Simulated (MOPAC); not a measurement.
# PM3 (COSMO toluene) run of C2H3NSe (SMILES NC#C[SeH])

Aim: the vertical ionisation energy of C2H3NSe at PM3 (COSMO toluene), from 2 runs. 

Program for the calculation: MOPAC 23.2.5.

5 further runs of the same task are left out: 5 set aside as unsound or not needed.

## 1. The molecule

C2H3NSe has 7 atoms, charge 0, and is taken as a singlet. SMILES: `NC#C[SeH]`. The shape comes from GFN2-xTB, which is rough for such elements, and wasn't checked as a minimum.

Bond lengths: N1–C2 1.331 Å, C2–C3 1.215 Å, C3–Se4 1.820 Å, N1–H5 1.009 Å, N1–H6 1.009 Å, Se4–H7 1.458 Å. Angles: N1–C2–C3 166.5°, C2–C3–Se4 158.7°, C2–N1–H5 116.2°, C2–N1–H6 116.2°, C3–Se4–H7 95.0°, H5–N1–H6 114.7°.

## 2. The energy at PM3 (COSMO toluene)

mol.xyz reads:

```xyz
7
C2H3NSe energy
N     -0.035070     1.177330     1.237890
C     -0.129220     0.293130     0.247960
C      0.055440    -0.571920    -0.584780
Se    -0.304370    -1.695890    -1.970440
H     -0.015290     2.149480     0.966780
H     -0.578960     0.980730     2.064860
H      1.007470    -2.332860    -1.962270
```

job.mop reads:

```
PM3 1SCF DISP EPS=2.37 AUX(PRECISION=6) T=10M THREADS=1
C2H3NSe energy

N    0.000000  1    0.000000  1    0.000000  1     0   0   0
C    1.330652  1    0.000000  1    0.000000  1     1   0   0
C    1.214853  1  166.494666  1    0.000000  1     2   1   0
Se   1.820117  1  158.672281  1  180.533622  1     3   2   1
H    1.009439  1  116.201009  1  109.332326  1     1   2   3
H    1.009132  1  116.235471  1  248.993535  1     1   2   3
H    1.458328  1   95.027329  1  180.660634  1     4   3   2
```

Command:

```
$ obabel mol.xyz -omopin -xk "PM3 1SCF DISP EPS=2.37 AUX(PRECISION=6) T=10M THREADS=1" -O job.mop
$ mopac job.mop
```

job.out, cut to the lines that bear on the results:

```text
MOPAC v23.2.5
PM3 CALCULATION RESULTS
[...]
           Empirical Formula: C2 H3 N Se  =     7 atoms
      MOLECULAR POINT GROUP   :   Cs
[...]
     SCF FIELD WAS ACHIEVED
[...]
                              SUM =         63.75993 KCAL/MOL = FINAL HEAT OF FORMATION
          VAN DER WAALS AREA      =        112.65 SQUARE ANGSTROMS
          TOTAL ENERGY            =       -638.15736 EV
          ELECTRONIC ENERGY       =      -1132.56714 EV
          CORE-CORE REPULSION     =        494.40979 EV
          DIELECTRIC ENERGY       =         -0.12691 EV
          COSMO AREA              =        112.65 SQUARE ANGSTROMS
          COSMO VOLUME            =         94.38 CUBIC ANGSTROMS
          IONIZATION POTENTIAL    =          8.985159 EV
          HOMO LUMO ENERGIES (EV) =         -8.985 -0.767
          NO. OF FILLED LEVELS    =         11
[...]
                             CARTESIAN COORDINATES
   1    N        0.000000000     0.000000000     0.000000000
   2    C        1.330652000     0.000000000     0.000000000
   3    C        2.511912108     0.283711772     0.000000000
   4   Se        4.315085744     0.036016961    -0.006165236
   5    H       -0.445689177    -0.299835648    -0.854650125
   6    H       -0.446098151    -0.324481465     0.845018113
   7    H        4.639446429     1.457521244     0.022753199
           Empirical Formula: C2 H3 N Se  =     7 atoms
      MOLECULAR POINT GROUP   :   Cs
[...]
              NET ATOMIC CHARGES AND DIPOLE CONTRIBUTIONS
  ATOM NO.   TYPE          CHARGE      No. of ELECS.   s-Pop       p-Pop
    1          N           0.225761        4.7742     1.27666     3.49758
    2          C          -0.143915        4.1439     1.21739     2.92653
    3          C          -0.422506        4.4225     1.24042     3.18208
    4         Se           0.214400        5.7856     1.84904     3.93656
    5          H           0.049335        0.9507     0.95066
    6          H           0.049322        0.9507     0.95068
    7          H           0.027604        0.9724     0.97240
 DIPOLE           X         Y         Z       TOTAL
 POINT-CHG.    -1.170    -0.493    -0.006     1.270
 HYBRID        -0.935     0.001     0.008     0.935
 SUM           -2.104    -0.492     0.002     2.161
[...]
 * JOB ENDED NORMALLY *
[...]
```

Wall time 0.02 s (1 thread of AMD EPYC 9R45 (Zen 5), shared host).

## 3. The doublet cation at the same level

mol.xyz, as its differences from that of step 2:

```diff
@@ -1,3 +1,3 @@
 7
-C2H3NSe energy
+C2H3NSe, PM3
 N     -0.035070     1.177330     1.237890
```

calc.mop reads:

```
PM3 1SCF EPS=2.37 CHARGE=1 DISP DOUBLET AUX(PRECISION=6) THREADS=1
C2H3NSe, PM3

N    0.000000  1    0.000000  1    0.000000  1     0   0   0
C    1.330652  1    0.000000  1    0.000000  1     1   0   0
C    1.214853  1  166.494666  1    0.000000  1     2   1   0
Se   1.820117  1  158.672281  1  180.533622  1     3   2   1
H    1.009439  1  116.201009  1  109.332326  1     1   2   3
H    1.009132  1  116.235471  1  248.993535  1     1   2   3
H    1.458328  1   95.027329  1  180.660634  1     4   3   2
```

Command:

```
$ obabel mol.xyz -omopin -xk "PM3 1SCF EPS=2.37 CHARGE=1 DISP DOUBLET AUX(PRECISION=6) THREADS=1" -O calc.mop
$ mopac calc.mop
```

calc.out, cut to the lines that bear on the results:

```text
MOPAC v23.2.5
PM3 CALCULATION RESULTS
[...]
           Empirical Formula: C2 H3 N Se  =     7 atoms
      MOLECULAR POINT GROUP   :   Cs
[...]
     SCF FIELD WAS ACHIEVED
[...]
                              SUM =        228.44336 KCAL/MOL = FINAL HEAT OF FORMATION
          VAN DER WAALS AREA      =        112.65 SQUARE ANGSTROMS
          TOTAL ENERGY            =       -631.01601 EV
          ELECTRONIC ENERGY       =      -1125.42580 EV
          CORE-CORE REPULSION     =        494.40979 EV
          DIELECTRIC ENERGY       =         -1.42724 EV
          COSMO AREA              =        112.65 SQUARE ANGSTROMS
          COSMO VOLUME            =         94.38 CUBIC ANGSTROMS
          IONIZATION POTENTIAL    =         11.893882 EV
          ALPHA SOMO LUMO (EV)    =        -11.894 -4.051
          BETA  SOMO LUMO (EV)    =        -12.054 -5.265
[...]
                             CARTESIAN COORDINATES
   1    N        0.000000000     0.000000000     0.000000000
   2    C        1.330652000     0.000000000     0.000000000
   3    C        2.511912108     0.283711772     0.000000000
   4   Se        4.315085744     0.036016961    -0.006165236
   5    H       -0.445689177    -0.299835648    -0.854650125
   6    H       -0.446098151    -0.324481465     0.845018113
   7    H        4.639446429     1.457521244     0.022753199
           Empirical Formula: C2 H3 N Se  =     7 atoms
      MOLECULAR POINT GROUP   :   Cs
[...]
              NET ATOMIC CHARGES AND DIPOLE CONTRIBUTIONS
  ATOM NO.   TYPE          CHARGE      No. of ELECS.   s-Pop       p-Pop
    1          N           0.850399        4.1496     1.15800     2.99160
    2          C          -0.353216        4.3532     1.22843     3.12479
    3          C          -0.029473        4.0295     1.26429     2.76518
    4         Se           0.339033        5.6610     1.86484     3.79612
    5          H           0.062951        0.9370     0.93705
    6          H           0.062635        0.9374     0.93736
    7          H           0.067671        0.9323     0.93233
 DIPOLE           X         Y         Z       TOTAL
 POINT-CHG.    -9.982     0.020     0.012     9.982
 HYBRID        -1.123     0.773     0.018     1.364
 SUM          -11.105     0.793     0.031    11.133
[...]
                    (S**2)  =    0.879408
[...]
 * JOB ENDED NORMALLY *
[...]
```

Wall time 0.04 s (1 thread of AMD EPYC 9R45 (Zen 5), shared host).

## 4. What came out

At PM3 (COSMO toluene):

| quantity | value |
| --- | --- |
| singlet C2H3NSe: total energy | -23.45185 Eh |
| singlet C2H3NSe: dipole moment | 2.16 D |
| singlet C2H3NSe: HOMO energy | -8.98 eV |
| singlet C2H3NSe: LUMO energy | -0.77 eV |
| singlet C2H3NSe: HOMO–LUMO gap | 8.22 eV |
| singlet C2H3NSe: heat of formation | 63.8 kcal/mol |
| doublet cation: total energy | -23.18941 Eh |
| doublet cation: HOMO energy (over α and β) | -11.89 eV |
| doublet cation: LUMO energy (over α and β) | -5.26 eV |
| doublet cation: heat of formation | 228.4 kcal/mol |
| doublet cation: ⟨S²⟩ | 0.879 |
| vertical ionisation energy (to the doublet cation) | 7.141 eV |

What this shows: Removing an electron at fixed nuclei costs 7.14 eV (165 kcal/mol). The continuum is in equilibrium with both charges, so this lies below a true vertical value in solution, where the slow polarisation stays frozen. ⟨S²⟩ (doublet cation) is 0.88 where a pure doublet has 0.75: the reference is spin-contaminated.
